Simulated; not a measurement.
# VS: the cost of one run

Computed with an electronic-structure code (DFT PBEsol, scalar-relativistic, plane waves, PAW, unless a step's input says otherwise).

### Step 1. The structure to begin with

It takes space group F-43m (No. 216, cubic). The conventional cell has a = 5.285 Å, b = 5.285 Å, c = 5.285 Å, α = 90.00°, β = 90.00°, γ = 90.00°. V (site symmetry -43m) has 4 S at 2.29 Å as nearest neighbours. S (site symmetry -43m) has 4 V at 2.29 Å as nearest neighbours.

As a file:

```
CELL_PARAMETERS angstrom
0.00000 2.64257 2.64257
2.64257 0.00000 2.64257
2.64257 2.64257 0.00000
ATOMIC_POSITIONS crystal
V 0.00000 0.00000 0.00000
S 0.25000 0.25000 0.25000
```

An earlier run at PBEsol left this cell at 18.453 Å³/atom and -0.05 GPa (10×10×10 mesh).

Volume factors to run: 0.980, 1.020, 0.960, 1.040.

### Step 2. At 0.980 of the relaxed volume

The input, input.yaml:

```yaml
crystal:
  lattice:
    - [0.0, 2.6248319267, 2.6248319267]
    - [2.6248319267, 0.0, 2.6248319267]
    - [2.6248319267, 2.6248319267, 0.0]
  atoms:
    - { symbol: V, position: [0.0, 0.0, 0.0], spin: 1.88 }
    - { symbol: S, position: [0.25, 0.25, 0.25] }
basis:
  ecutwfc: 420
  ecutrho_ratio: 4
kpoints:
  mp_grid: { grid: [10, 10, 10] }
hamiltonian:
  xc: pbesol
scf:
  occupations: { method: gaussian, width: 0.05 }
output:
  forces: true
  stress: true
  eigenvalues: true
  populations: true
magnetization:
  spin_polarized: true
```

Launch:

```
> dft run input.yaml --threads 4 --pin off --max-ram 4096MiB --backend cpu --events-out ev --progress --plain --runs-dir out
```

**Question.** How long does this run take on 4 threads of Arm Neoverse N1, shared host, and how much memory does it need?

About 5.2 s, with a peak of 0.36 GiB.
